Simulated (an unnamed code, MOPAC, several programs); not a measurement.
Many methods on one cell: LaScP2 (ordering on rocksalt)

LaScP2 as one 8-atom ordering (I4_1/amd) on the rocksalt lattice, relaxed with r2SCAN in the unnamed code, was computed with several methods. It is tetragonal, I4_1/amd (No. 141); conventional cell a = 5.776 Å, c = 11.319 Å, 23.60 Å³ an atom. Sc has 6 P at 2.67–2.89 Å; P has 3 Sc at 2.67–2.89 Å and 3 La at 2.89–2.99 Å; La has 6 P at 2.89–2.99 Å. All values are calculated for a non-magnetic cell, which may be hypothetical.

```xyz
8
Lattice="-2.8880 2.8880 5.6597 2.8880 -2.8880 5.6597 2.8880 2.8880 -5.6597" Properties=species:S:1:pos:R:3 pbc="T T T"
Sc    0.0000    2.8880    2.8298
P     0.0000    2.8880    0.1633
Sc    0.0000    0.0000    0.0000
P     0.0000    0.0000    8.6528
La    2.8880    0.0000    2.8298
P     2.8880    0.0000   -0.1633
La    0.0000    0.0000    5.6597
P     0.0000    0.0000    2.6665
```

Gaps and times are for a single point on this cell; volume and bulk modulus come from each method's own relaxation or energy curve at fixed shape, which is too stiff where a cell has free coordinates or axes. Times are rough, from shared hosts (Arm Neoverse V1), and each method has its own mesh and cell size. A double dagger marks a value from a curve with shape and coordinates held. PM7 (MOPAC): levels, charges or heat of formation failed a check of plausibility, so no values are given. PM7 (MOPAC) treats a cluster of cells at its zone centre, which samples few k points: where these miss a band edge, the gap comes out too large for that reason alone. Gaps from k meshes are read at a limited set of points (mesh, symmetry points, PBE's band edges), so each method's own least gap may be somewhat smaller. xTB and the PM methods were fitted mostly to molecules, and can miss a solid's gap by electronvolts. d marks a direct gap, i an indirect one (no mark: not told apart), a dash a value that wasn't computed or didn't pass its checks.

```json
{"method": "light PBE (260 eV, its own mesh)", "kind": "light plane-wave", "gap (eV)": "overlap 0.22", "own volume (Å³/atom)": "–", "bulk modulus (GPa)": "–", "atoms computed": "8", "processor time": "3.1 s"}
{"method": "PBE", "kind": "semilocal", "gap (eV)": "overlap 0.25", "own volume (Å³/atom)": "23.43", "bulk modulus (GPa)": "78‡", "atoms computed": "8", "processor time": "22 s"}
{"method": "r2SCAN", "kind": "semilocal", "gap (eV)": "overlap 0.15", "own volume (Å³/atom)": "23.60", "bulk modulus (GPa)": "84‡", "atoms computed": "8", "processor time": "52 s"}
{"method": "PM7 (MOPAC)", "kind": "semi-empirical", "gap (eV)": "–", "own volume (Å³/atom)": "–", "bulk modulus (GPa)": "–", "atoms computed": "64", "processor time": "–"}
```

Runs without a result: GFN1-xTB (tblite) (single point), GFN2-xTB (tblite) (single point).

With PBE and r2SCAN the bands overlap or touch, or nearly. Semilocal functionals can close a real gap, so this doesn't show a metal; small gaps of other methods may in turn close between the points read or with spin-orbit coupling, and the solid may be a semimetal.

Spin-orbit coupling is left out.
